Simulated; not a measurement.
# TiBr3: what a guessed cell relaxes into, part 2 of 4

The task: take a trial cell of TiBr3 to zero force and stress.

DFT PBE, scalar-relativistic, plane waves, PAW. The steps go on from the part before.

## (3) Coarse relaxation

input.yaml

```yaml
crystal:
  lattice:
    - [2.89107291, -3.3008523, 0.0]
    - [2.89107291, 3.3008523, 0.0]
    - [0.0, 0.0, 6.14144381]
  atoms:
    - { symbol: Ti, position: [0.0, 0.0, 0.5], spin: 1.0 }
    - { symbol: Br, position: [0.32512403, 0.67487597, 0.0] }
    - { symbol: Br, position: [0.67487597, 0.32512403, 0.0] }
    - { symbol: Br, position: [0.5, 0.5, 0.5] }
basis:
  ecutwfc: 420
kpoints:
  mp_grid: { grid: [4, 4, 4] }
hamiltonian:
  xc: pbe
scf:
  occupations: { method: gaussian, width: 0.1 }
  lower_state_search: "off"
output:
  forces: true
  stress: true
  eigenvalues: true
  populations: true
magnetization:
  spin_polarized: true
relax:
  adjacent_minimum: "off"
  f_tol: 0.04
  max_steps: 70
  cell: { stress_tol: 0.4 }
```

Started as:

```sh
dft run input.yaml --threads 1 --pin off --max-ram 2560MiB --backend cpu --events-out ev --progress --plain --runs-dir out
```

What it wrote:

```text
Warning: RAYON_NUM_THREADS=1 ignored (pool sized by the plan → 1); use --threads N
Engine: dft, aarch64-unknown-linux-gnu
Pseudopotentials: kind: paw
Pseudopotential: Ti, paw, valence charge 12, recommended cutoff 420 eV (normal), Ti.paw
Pseudopotential: Br, paw, valence charge 7, recommended cutoff 420 eV (normal), Br.paw
Functional definition: PBE
  parameter kappa = 0.804
  parameter beta = 0.06672455060314922
  exchange = pbe_x(kappa = kappa, mu = beta*pi^2/3)
  correlation = pbe_c(beta = beta)
Crystal: 4 atoms, lattice volume = 117.216 Å³
Basis set: ecut = 420 eV, 2303 PW (Γ), exchange–correlation on 60×60×90 points (8 copies of the dense FFT grid, shifted against one another)
Bands: 21, of which v1, the nominal top of the filled ones, is band 17 counted from 1 (16 counted from 0)
Symmetry: 8 space group operations
Space group: Cmmm (ITA 65), of the structure as read, at distance tolerance 4.9e-5 Å
Magnetic group: BNS 65.481 (UNI 579), of the structure as read, at distance tolerance 4.9e-5 Å
k-points: 21 of 64
Non-local potential: Ti, projectors of the file, l = 0: 3, l = 1: 2, l = 2: 3, l = 3: 1
Non-local potential: Br, projectors of the file, l = 0: 2, l = 1: 2, l = 2: 2
PAW form: soft (Blöchl's): semilocal exchange-correlation on the pseudo side does not see the compensation charge
PAW one-centre angular grid: Ti, 590 points (default); XC on 64 Gauss nodes
PAW one-centre angular grid: Br, 110 points (default); XC on 64 Gauss nodes
Initial density: superposition of atomic densities (chi_scale 0.1, normalization cell, long waves kept (reshape's long-wave potential 0.06 eV rms))
Starting moments: Σ|m| = 1 μB on 1 of 4 sites
Initial wavefunctions: pseudopotential atomic-orbital guess
Functional: x = pbe(κ = 0.804, μ = 0.2195149727645171), c = pbe(β = 0.06672455060314922)
SCF iter   1: F=—  HF=-10852.148798 eV  |F-HF|=—  |Δ(HF+E_count)|=         —  Δρ=1.52e-1 (↑1.52e-1 ↓6.40e-2)  dr2=1.30e2  dr2_m=2.42e0  M=2.996 μB ∫|m|=3.243 μB  β_m=1.00  ethr=3.10e-3  ⟨swp⟩=6.0  Hψ=4315  notcnv=0
preconditioner: auto → Kerker (q_TF=auto, 2.209 Å⁻¹)  [metal: Δε(μ)=0.002 eV  Ē_g=5.688 eV  σ=0.100 eV  W_gap=0.01  n_scr=24 (ndim 8)  ℏωp=17.1 eV  f_vac=0.000  D(μ)=10.12/eV (n_scr^D=120)]
spin=Collinear: Kerker preconditioning applied to the charge; magnetization (m = ρ↑ − ρ↓) channel mixes plain (no charge-response kernel on spin).
SCF iter   2: F=—  HF=-10850.824877 eV  |F-HF|=—  |Δ(HF+E_count)|=    1.32e0  Δρ=1.08e-1 (↑1.08e-1 ↓2.24e-2)  dr2=3.06e1  dr2_m=2.63e0  M=0.806 μB ∫|m|=0.855 μB  β_m=0.30  ethr=3.10e-3  ⟨swp⟩=4.2  Hψ=2424  notcnv=0
SCF iter   3: F=—  HF=-10847.510757 eV  |F-HF|=—  |Δ(HF+E_count)|=    3.31e0  Δρ=4.70e-2 (↑4.70e-2 ↓1.52e-2)  dr2=7.06e0  dr2_m=3.60e-1  M=1.342 μB ∫|m|=1.576 μB  β_m=0.30  ethr=3.10e-3  ⟨swp⟩=7.0  Hψ=7878  notcnv=0
automatic band count: the SCF goes on with 25 bands, as 21 were too few: the levels above may hold too much charge
SCF iter   4: F=—  HF=-10847.623628 eV  |F-HF|=—  |Δ(HF+E_count)|=   1.13e-1  Δρ=6.30e-2 (↑6.30e-2 ↓1.46e-2)  dr2=1.06e1  dr2_m=1.20e0  M=3.248 μB ∫|m|=3.432 μB  β_m=1.00  ethr=3.10e-3  ⟨swp⟩=3.1  Hψ=2558  notcnv=0  defer=73
SCF iter   5: F=—  HF=-10847.031955 eV  |F-HF|=—  |Δ(HF+E_count)|=   5.92e-1  Δρ=3.35e-2 (↑3.35e-2 ↓1.74e-2)  dr2=1.04e0  dr2_m=6.48e-1  M=2.096 μB ∫|m|=2.267 μB  β_m=0.30  ethr=3.10e-3  ⟨swp⟩=3.5  Hψ=2185  notcnv=0  defer=84
SCF iter   6: F=—  HF=-10847.140004 eV  |F-HF|=—  |Δ(HF+E_count)|=   1.08e-1  Δρ=1.12e-2 (↑8.14e-3 ↓1.12e-2)  dr2=5.77e-1  dr2_m=3.57e-2  M=2.723 μB ∫|m|=2.831 μB  β_m=1.00  ethr=3.10e-3  ⟨swp⟩=2.0  Hψ=1533  notcnv=0  defer=69
SCF iter   7: F=—  HF=-10847.588413 eV  |F-HF|=—  |Δ(HF+E_count)|=   4.48e-1  Δρ=4.67e-2 (↑4.67e-2 ↓1.47e-2)  dr2=6.93e0  dr2_m=6.19e-1  M=1.512 μB ∫|m|=1.733 μB  β_m=0.30  ethr=1.75e-3  ⟨swp⟩=3.1  Hψ=1905  notcnv=0  defer=69
SCF iter   8: F=—  HF=-10847.259699 eV  |F-HF|=—  |Δ(HF+E_count)|=   3.29e-1  Δρ=5.46e-3 (↑5.46e-3 ↓2.64e-3)  dr2=8.04e-2  dr2_m=5.32e-3  M=2.272 μB ∫|m|=2.402 μB  β_m=1.00  ethr=1.75e-3  ⟨swp⟩=2.1  Hψ=1602  notcnv=0  defer=71
SCF iter   9: F=—  HF=-10847.313798 eV  |F-HF|=—  |Δ(HF+E_count)|=   5.41e-2  Δρ=1.33e-2 (↑1.33e-2 ↓7.55e-3)  dr2=6.36e-1  dr2_m=1.73e-2  M=2.114 μB ∫|m|=2.271 μB  β_m=0.30  ethr=2.44e-4  ⟨swp⟩=2.0  Hψ=1884  notcnv=0  defer=71
SCF iter  10: F=—  HF=-10847.283474 eV  |F-HF|=—  |Δ(HF+E_count)|=   3.03e-2  Δρ=7.86e-3 (↑7.86e-3 ↓3.45e-3)  dr2=4.79e-2  dr2_m=2.79e-2  M=2.413 μB ∫|m|=2.513 μB  β_m=1.00  ethr=2.44e-4  ⟨swp⟩=2.0  Hψ=2231  notcnv=0  defer=76
SCF iter  11: F=—  HF=-10847.294528 eV  |F-HF|=—  |Δ(HF+E_count)|=   1.11e-2  Δρ=4.97e-3 (↑4.97e-3 ↓1.88e-3)  dr2=5.66e-2  dr2_m=5.11e-3  M=2.458 μB ∫|m|=2.550 μB  β_m=1.00  ethr=1.45e-4  ⟨swp⟩=2.1  Hψ=1625  notcnv=0  defer=76
SCF iter  12: F=—  HF=-10847.302940 eV  |F-HF|=—  |Δ(HF+E_count)|=   8.41e-3  Δρ=4.00e-3 (↑4.00e-3 ↓2.04e-3)  dr2=5.63e-2  dr2_m=1.62e-3  M=2.480 μB ∫|m|=2.567 μB  β_m=0.30  ethr=1.45e-4  ⟨swp⟩=1.9  Hψ=1149  notcnv=0  defer=76
Mixer restart at iter 12: flushing history
spin-set hold released at iteration 12 (site moments contracting): the magnetisation degrees of freedom join the quasi-Newton model from the next iteration; the mixer history was flushed
SCF iter  13: F=—  HF=-10847.307801 eV  |F-HF|=—  |Δ(HF+E_count)|=   4.86e-3  Δρ=4.98e-3 (↑4.98e-3 ↓1.74e-3)  dr2=3.28e-2  dr2_m=8.88e-3  M=2.310 μB ∫|m|=2.434 μB  β_m=0.28  ethr=1.45e-4  ⟨swp⟩=2.0  Hψ=1148  notcnv=0  defer=76
SCF iter  14: F=—  HF=-10847.308452 eV  |F-HF|=—  |Δ(HF+E_count)|=   6.51e-4  Δρ=2.46e-3 (↑2.46e-3 ↓1.08e-3)  dr2=6.81e-3  dr2_m=1.16e-3  M=2.408 μB ∫|m|=2.503 μB  β_m=0.15  ethr=9.93e-5  ⟨swp⟩=1.6  Hψ=1193  notcnv=0  defer=76
SCF iter  15: F=—  HF=-10847.310903 eV  |F-HF|=—  |Δ(HF+E_count)|=   2.45e-3  Δρ=2.22e-3 (↑2.22e-3 ↓7.62e-4)  dr2=2.56e-3  dr2_m=1.20e-3  M=2.387 μB ∫|m|=2.486 μB  β_m=0.19  ethr=2.06e-5  ⟨swp⟩=1.0  Hψ=989  notcnv=0  defer=76
SCF iter  16: F=—  HF=-10847.313778 eV  |F-HF|=—  |Δ(HF+E_count)|=   2.88e-3  Δρ=1.52e-3 (↑1.52e-3 ↓3.25e-4)  dr2=1.13e-3  dr2_m=5.94e-4  M=2.374 μB ∫|m|=2.479 μB  β_m=0.53  ethr=7.76e-6  ⟨swp⟩=2.0  Hψ=1344  notcnv=0  defer=76
SCF iter  17: F=—  HF=-10847.315901 eV  |F-HF|=—  |Δ(HF+E_count)|=   2.12e-3  Δρ=7.52e-4 (↑7.52e-4 ↓1.58e-4)  dr2=9.74e-4  dr2_m=1.57e-4  M=2.359 μB ∫|m|=2.476 μB  β_m=0.77  ethr=3.41e-6  ⟨swp⟩=2.0  Hψ=1827  notcnv=0  defer=77
SCF iter  18: F=—  HF=-10847.315917 eV  |F-HF|=—  |Δ(HF+E_count)|=   1.65e-5  Δρ=2.89e-4 (↑2.89e-4 ↓8.35e-5)  dr2=7.63e-5  dr2_m=2.46e-5  M=2.373 μB ∫|m|=2.485 μB  β_m=0.88  ethr=2.95e-6  ⟨swp⟩=2.0  Hψ=1357  notcnv=0  defer=78
SCF iter  19: F=—  HF=-10847.315955 eV  |F-HF|=—  |Δ(HF+E_count)|=   3.75e-5  Δρ=1.02e-4 (↑1.02e-4 ↓2.42e-5)  dr2=2.23e-5  dr2_m=2.68e-6  M=2.371 μB ∫|m|=2.482 μB  β_m=0.94  ethr=2.31e-7  ⟨swp⟩=2.0  Hψ=1652  notcnv=0  defer=78
SCF iter  20: F=—  HF=-10847.315955 eV  |F-HF|=—  |Δ(HF+E_count)|=   1.20e-7  Δρ=4.31e-5 (↑4.31e-5 ↓9.39e-6)  dr2=2.73e-6  dr2_m=4.92e-7  M=2.373 μB ∫|m|=2.482 μB  β_m=0.93  ethr=6.76e-8  ⟨swp⟩=2.0  Hψ=1388  notcnv=0  defer=78
SCF iter  21: F=—  HF=-10847.315955 eV  |F-HF|=—  |Δ(HF+E_count)|=   8.06e-7  Δρ=2.05e-5 (↑2.05e-5 ↓4.43e-6)  dr2=1.28e-6  dr2_m=1.06e-7  M=2.374 μB ∫|m|=2.482 μB  β_m=0.97  ethr=8.27e-9  ⟨swp⟩=2.1  Hψ=1619  notcnv=0  defer=78
iter 22 did not close the SCF: its close was put off for a magnetic moment that had not settled (scf_convergence_deferred on its scf_iter line)
SCF iter  22: F=-10847.315956 eV  HF=-10847.315956 eV  |F-HF|=2.44e-8  |Δ(HF+E_count)|=   6.71e-8  Δρ=6.00e-6 (↑6.00e-6 ↓2.59e-6)  dr2=5.53e-8  dr2_m=1.21e-8  M=2.374 μB ∫|m|=2.483 μB  β_m=0.98  ethr=3.03e-10  ⟨swp⟩=8.7  Hψ=4641  notcnv=0
SCF iter  23: F=-10847.315956 eV  HF=-10847.315956 eV  |F-HF|=1.44e-10  |Δ(HF+E_count)|=   2.09e-8  Δρ=1.58e-6 (↑1.58e-6 ↓5.85e-7)  dr2=2.62e-9  dr2_m=6.96e-10  M=2.374 μB ∫|m|=2.482 μB  ethr=1.68e-10  ⟨swp⟩=2.0  Hψ=3179  notcnv=0
SCF 1 converged in 23 iterations: F = -10847.315956 eV  dr2 = 2.62e-9
relax step   1: F+E_penalty+E_count = -10847.31595556 eV  Δ(F+E_penalty+E_count) = +0.000e0 eV  max|allowed force component| = 3.207e0 eV/Å  Δτ_max = 0.0000 Å  P = +3.350 GPa  Ω = 117.216 Å³  (23 SCF iters, dr2 threshold 1.00e-7 eV, accepted)
[... from here on, the SCF cycles and remarks between the steps are left out, and one step in 2 is shown ...]
relax step   2: F+E_penalty+E_count = -10848.13162791 eV  Δ(F+E_penalty+E_count) = -8.157e-1 eV  max|allowed force component| = 2.399e0 eV/Å  Δτ_max = 0.1590 Å  P = +0.417 GPa  Ω = 117.802 Å³  energy of the carried Pulay correction = -5.467e-5 eV  (13 SCF iters, dr2 threshold 4.00e-7 eV, accepted)
relax step   4: F+E_penalty+E_count = -10849.10392055 eV  Δ(F+E_penalty+E_count) = -3.034e-1 eV  max|allowed force component| = 1.321e-1 eV/Å  Δτ_max = 0.1997 Å  P = +0.001 GPa  Ω = 108.509 Å³  energy of the carried Pulay correction = +8.451e-4 eV  (16 SCF iters, dr2 threshold 4.00e-7 eV, accepted)
relax step   6: F+E_penalty+E_count = -10849.56268368 eV  Δ(F+E_penalty+E_count) = -2.848e-1 eV  max|allowed force component| = 1.726e-2 eV/Å  Δτ_max = 0.0135 Å  P = -1.199 GPa  Ω = 106.517 Å³  energy of the carried Pulay correction = +1.048e-3 eV  (13 SCF iters, dr2 threshold 4.00e-7 eV, accepted)
relax step   8: F+E_penalty+E_count = -10850.20150961 eV  Δ(F+E_penalty+E_count) = -3.225e-1 eV  max|allowed force component| = 3.972e-1 eV/Å  Δτ_max = 0.0387 Å  P = -0.010 GPa  Ω = 101.542 Å³  energy of the carried Pulay correction = +1.570e-3 eV  (9 SCF iters, dr2 threshold 4.00e-7 eV, accepted)
relax step  10: F+E_penalty+E_count = -10851.16996902 eV  Δ(F+E_penalty+E_count) = -5.265e-1 eV  max|allowed force component| = 6.502e-2 eV/Å  Δτ_max = 0.0896 Å  P = +2.397 GPa  Ω = 98.059 Å³  energy of the carried Pulay correction = +1.950e-3 eV  (10 SCF iters, dr2 threshold 4.00e-7 eV, accepted)
relax step  12: F+E_penalty+E_count = -10851.99117127 eV  Δ(F+E_penalty+E_count) = -3.869e-1 eV  max|allowed force component| = 3.011e-1 eV/Å  Δτ_max = 0.0580 Å  P = +3.376 GPa  Ω = 97.584 Å³  energy of the carried Pulay correction = +2.003e-3 eV  (9 SCF iters, dr2 threshold 4.00e-7 eV, accepted)
relax step  14: F+E_penalty+E_count = -10852.44385687 eV  Δ(F+E_penalty+E_count) = -1.966e-1 eV  max|allowed force component| = 1.924e-1 eV/Å  Δτ_max = 0.0480 Å  P = +1.856 GPa  Ω = 98.003 Å³  energy of the carried Pulay correction = +1.956e-3 eV  (8 SCF iters, dr2 threshold 4.00e-7 eV, accepted)
relax step  16: F+E_penalty+E_count = -10852.86796883 eV  Δ(F+E_penalty+E_count) = -3.514e-1 eV  max|allowed force component| = 2.128e-2 eV/Å  Δτ_max = 0.0000 Å  P = +3.449 GPa  Ω = 98.649 Å³  stress off target by 9.41e0 GPa  SCF on the basis re-selected at this cell (its energy is not comparable with the rows above)  (10 SCF iters)
relax step  18: F+E_penalty+E_count = -10853.20748094 eV  Δ(F+E_penalty+E_count) = -1.528e-1 eV  max|allowed force component| = 6.167e-2 eV/Å  Δτ_max = 0.0257 Å  P = +2.386 GPa  Ω = 102.592 Å³  energy of the carried Pulay correction = -3.409e-4 eV  (7 SCF iters, dr2 threshold 4.00e-7 eV, accepted)
relax step  20: F+E_penalty+E_count = -10853.43473426 eV  Δ(F+E_penalty+E_count) = -1.016e-1 eV  max|allowed force component| = 4.805e-2 eV/Å  Δτ_max = 0.0204 Å  P = +1.517 GPa  Ω = 106.400 Å³  energy of the carried Pulay correction = -6.569e-4 eV  (7 SCF iters, dr2 threshold 4.00e-7 eV, accepted)
relax step  22: F+E_penalty+E_count = -10853.55995516 eV  Δ(F+E_penalty+E_count) = -6.462e-2 eV  max|allowed force component| = 2.328e-1 eV/Å  Δτ_max = 0.0274 Å  P = -0.083 GPa  Ω = 110.549 Å³  energy of the carried Pulay correction = -9.880e-4 eV  (9 SCF iters, dr2 threshold 4.00e-7 eV, accepted)
relax step  24: F+E_penalty+E_count = -10853.59441783 eV  Δ(F+E_penalty+E_count) = -2.467e-3 eV  max|allowed force component| = 1.522e-3 eV/Å  Δτ_max = 0.0110 Å  P = -0.004 GPa  Ω = 112.222 Å³  energy of the carried Pulay correction = -1.116e-3 eV  (8 SCF iters, dr2 threshold 3.42e-7 eV, accepted)
relax step  26: F+E_penalty+E_count = -10853.73071112 eV  Δ(F+E_penalty+E_count) = -4.653e-2 eV  max|allowed force component| = 1.125e-2 eV/Å  Δτ_max = 0.0198 Å  P = +0.779 GPa  Ω = 114.562 Å³  energy of the carried Pulay correction = -2.072e-4 eV  (9 SCF iters, dr2 threshold 4.00e-7 eV, accepted)
relax step  28: F+E_penalty+E_count = -10853.79312773 eV  Δ(F+E_penalty+E_count) = -2.773e-2 eV  max|allowed force component| = 2.868e-2 eV/Å  Δτ_max = 0.0163 Å  P = +0.401 GPa  Ω = 120.177 Å³  energy of the carried Pulay correction = -9.100e-4 eV  (9 SCF iters, dr2 threshold 4.00e-7 eV, accepted)
relax step  30: F+E_penalty+E_count = -10853.82038248 eV  Δ(F+E_penalty+E_count) = -9.190e-3 eV  max|allowed force component| = 3.972e-3 eV/Å  Δτ_max = 0.0182 Å  P = +0.124 GPa  Ω = 125.067 Å³  energy of the carried Pulay correction = -1.780e-3 eV  (9 SCF iters, dr2 threshold 4.00e-7 eV, accepted)
relax step  32: F+E_penalty+E_count = -10853.83288756 eV  Δ(F+E_penalty+E_count) = -1.102e-2 eV  max|allowed force component| = 6.446e-3 eV/Å  Δτ_max = 0.0000 Å  P = +0.102 GPa  Ω = 127.073 Å³  stress off target by 3.60e-1 GPa  SCF on the basis re-selected at this cell (its energy is not comparable with the rows above)  (10 SCF iters)
[... 1 line left out ...]
SCF converged after 10 iterations
Magnetization: 1.0000 μB (17.0000 up, 16.0000 down)
Absolute magnetization: 1.1570 μB (∫|ρ↑−ρ↓|, with the PAW one-centre terms)
Spin contamination: 0.0148 ħ² per cell (⟨S²⟩ above its minimum at these occupations)
Per-site moments (μB) at R_I (Å): [(0.8431712190754099, 1.0630412647137126), (-0.011055946938294264, 1.0687093184014393), (-0.011055946938294288, 1.0687093184014393), (-0.030037468458304406, 1.0630412647137126)]
Free energy (F): -10853.832888 eV
Harris-Foulkes:  -10853.832888 eV  (|F-HF|=1.27e-10)
Internal energy: -10853.809885 eV  (E = F + TS)
E sigma→0 (E₀):  -10853.821386 eV
Entropy (-TS):   -0.023003 eV (-5.751 meV/atom)
Fermi energy:    4.045598 eV
--- Per-component energies (eV) ---
  E_band       = -346.568736
  E_kinetic    = 669.763842
  E_local      = -2592.598248  (includes V_loc(G=0)·N_el)
  E_nonlocal   = 219.779645
  E_hartree    = 996.300597
  E_xc         = -889.669914
  E_vxc        = -430.906981  (∫ρ·V_xc dr)
  E_paw        = -7787.453455  (= ΣΔE_a)
  E_vpaw       = -205.207192  (= ΣTr[D̂ρ^β])
  E_aug_tail   = 0.000113  (compensation charges beyond the density's cutoff)
  E_ewald      = -1469.932466
  E_smearing   = -0.023003  (= −TS)
  E_closure    = 0.000000  (closes the sum)
  Σ components = -10853.832888   (vs F -10853.832888, Δ=0.00e0)
--- Forces (eV/Å), atoms counted from 1 ---
  atom   1  Ti     0.00000000     0.00000000     0.00000000
  atom   2  Br    -0.00000000     0.00644571    -0.00000000
  atom   3  Br     0.00000000    -0.00644571     0.00000000
  atom   4  Br    -0.00000000     0.00000000     0.00000000
  max |Σ_I F_I| component: 6.94e-18 eV/Å
--- Stress (GPa, compression-positive) ---
       -0.049265       0.000000      -0.000000
        0.000000       0.359883       0.000000
       -0.000000       0.000000      -0.003620
  P = ⅓ Tr σ = 0.1023 GPa (1.023 kbar)
--- Band table (eV; the first three rows and the last of 42) ---
  k-point 0 ↑: bands = ["-54.5161", "-30.7834", "-30.7528", "-30.7356", "-11.8868", "-11.2282", "-11.0966", "-1.1743", "-0.8673", "0.3100", "0.4870", "0.6748", "1.1184", "1.7130", "2.0184", "2.4403", "3.3879", "3.6498", "4.2179", "4.5350", "5.9038", "7.5895", "10.1200", "10.5292", "11.1637"]
  k-point 1 ↑: bands = ["-54.5152", "-30.7821", "-30.7551", "-30.7489", "-11.6411", "-11.1793", "-11.0621", "-0.8567", "-0.5525", "-0.3051", "-0.2644", "0.7000", "0.8179", "1.3575", "1.4875", "1.8198", "3.8727", "3.8929", "4.0732", "4.5407", "5.7019", "9.1038", "9.7025", "10.9389", "12.1495"]
  k-point 2 ↑: bands = ["-54.5142", "-30.7808", "-30.7744", "-30.7450", "-11.2487", "-11.1580", "-11.1295", "-1.2932", "-0.6941", "-0.6058", "0.0621", "0.5598", "0.6887", "0.8709", "1.2732", "1.7220", "3.4187", "4.0891", "4.3060", "4.6001", "6.1449", "8.4447", "10.4836", "10.5625", "11.3354"]
  k-point 20 ↓: bands = ["-53.6212", "-29.9122", "-29.8613", "-29.8537", "-11.2261", "-11.1815", "-11.1724", "-1.0267", "-0.7370", "-0.4809", "0.1062", "0.1894", "0.6479", "1.1486", "1.6094", "1.7236", "4.3487", "4.8103", "4.8946", "5.5280", "6.3667", "9.8332", "10.2254", "10.4464", "11.2831"]
--- Relaxed structure (29 steps of the walk, 29 accepted, 3 SCFs on fresh bases) ---
  F+E_penalty+E_count = -10853.83288756 eV   max|allowed force component| = 6.446e-3 eV/Å   (the final SCF, on the basis selected at the relaxed cell)
  cell:  # Å, volume = 127.0730 Å³
    - [2.5770697326393033, -6.687738909938249, 6.232687789955155e-33]
    - [2.5770697326393033, 6.687738909938249, 2.0034421525008965e-32]
    - [3.028610962291382e-32, 1.2839497879746756e-32, 3.686529994693262]
  atoms:
    - { symbol: Ti, position: [-8.5399932873770515e-19, 8.539993287377064e-19, 0.5] }
    - { symbol: Br, position: [0.13611658421547707, 0.863883415784523, -5.529266709444027e-35] }
    - { symbol: Br, position: [0.863883415784523, 0.13611658421547707, 3.7394135228837702e-34] }
    - { symbol: Br, position: [0.5, 0.5, 0.5] }
--- Löwdin populations: 4 sites ---
  site symbol       q [e]    m [muB]
     0     Ti     11.2242     1.0700
     1     Br      7.2043    -0.0201
     2     Br      7.2043    -0.0201
     3     Br      7.2255    -0.0483
  spilling = 0.004289 (of n_electrons = 33.000000)
```

It took 4.3 min on 1 thread of Arm Neoverse V2, shared host; peak memory 0.46 GiB.

Relaxation path:

| step | energy from step 1 (eV/cell) | largest force component (eV/Å) | pressure (GPa) | volume (Å³) |
| --- | --- | --- | --- | --- |
| 1 | 0.0000 | 3.2071 | 3.35 | 117.22 |
| 2 | -0.8157 | 2.3988 | 0.42 | 117.80 |
| 3 | -1.4846 | 1.4534 | -0.56 | 113.51 |
| 4 | -1.7880 | 0.1321 | 0.00 | 108.51 |
| 5 | -1.9620 | 0.3108 | 0.00 | 105.65 |
| 6 | -2.2467 | 0.0173 | -1.20 | 106.52 |
| 7 | -2.5631 | 0.0938 | -0.96 | 104.61 |
| 8 | -2.8856 | 0.3972 | -0.01 | 101.54 |
| 9 | -3.3276 | 0.5563 | 0.88 | 99.79 |
| 10 | -3.8540 | 0.0650 | 2.40 | 98.06 |
| 11 | -4.2883 | 0.3352 | 2.43 | 98.10 |
| 12 | -4.6752 | 0.3011 | 3.38 | 97.58 |
| 13 | -4.9313 | 0.4271 | 1.13 | 99.06 |
| 14 | -5.1279 | 0.1924 | 1.86 | 98.00 |
| 15 | -5.2006 | 0.0117 | 0.09 | 98.65 |
| 16 | -5.5520 | 0.0213 | 3.45 | 98.65 |
| 17 | -5.7388 | 0.0477 | 2.82 | 100.76 |
| 18 | -5.8915 | 0.0617 | 2.39 | 102.59 |
| 19 | -6.0171 | 0.0585 | 1.92 | 104.58 |
| 20 | -6.1188 | 0.0480 | 1.52 | 106.40 |
| 21 | -6.1794 | 0.3863 | -0.12 | 109.25 |
| 22 | -6.2440 | 0.2328 | -0.08 | 110.55 |
| 23 | -6.2760 | 0.0739 | -0.05 | 111.76 |
| 24 | -6.2785 | 0.0015 | 0.00 | 112.22 |
| 25 | -6.3682 | 0.0025 | 1.03 | 112.22 |
| 26 | -6.4148 | 0.0112 | 0.78 | 114.56 |
| 27 | -6.4494 | 0.0648 | 0.53 | 118.11 |
| 28 | -6.4772 | 0.0287 | 0.40 | 120.18 |
| 29 | -6.4952 | 0.0134 | 0.24 | 122.64 |
| 30 | -6.5044 | 0.0040 | 0.12 | 125.07 |
| 31 | -6.5059 | 0.0052 | -0.05 | 127.07 |
| 32 | -6.5169 | 0.0064 | 0.10 | 127.07 |

Step 1 is the start. Steps 16, 25, 32 each repeat the geometry before them on a plane-wave basis chosen anew, so the energy can jump there without any move.

Lengths and angles in the start's conventional setting:

|  | before | after | change |
| --- | --- | --- | --- |
| a (Å) | 5.782 | 5.154 | -10.9 % |
| b (Å) | 6.602 | 13.375 | +102.6 % |
| c (Å) | 6.141 | 3.687 | -40.0 % |
| volume (Å³/atom) | 29.30 | 31.77 | +8.4 % |
| shortest distance (Å) | 2.309 | 2.577 | +11.6 % |
| space group (0.01 Å) | Cmmm | Cmmm | same |

The end holds layers, chains or molecules that no bond joins, and this functional has no dispersion term, so the space between them comes out too large.

Forces and stress were held to the start's 8 operations: a distortion of lower symmetry was not tested.

By site:

```
atom  moment in the atom's sphere (μB)  Löwdin electrons
 Ti1                              0.84             11.22
 Br2                             -0.01              7.20
 Br3                             -0.01              7.20
 Br4                             -0.03              7.23
```

(Continued in part 3 of 4.)
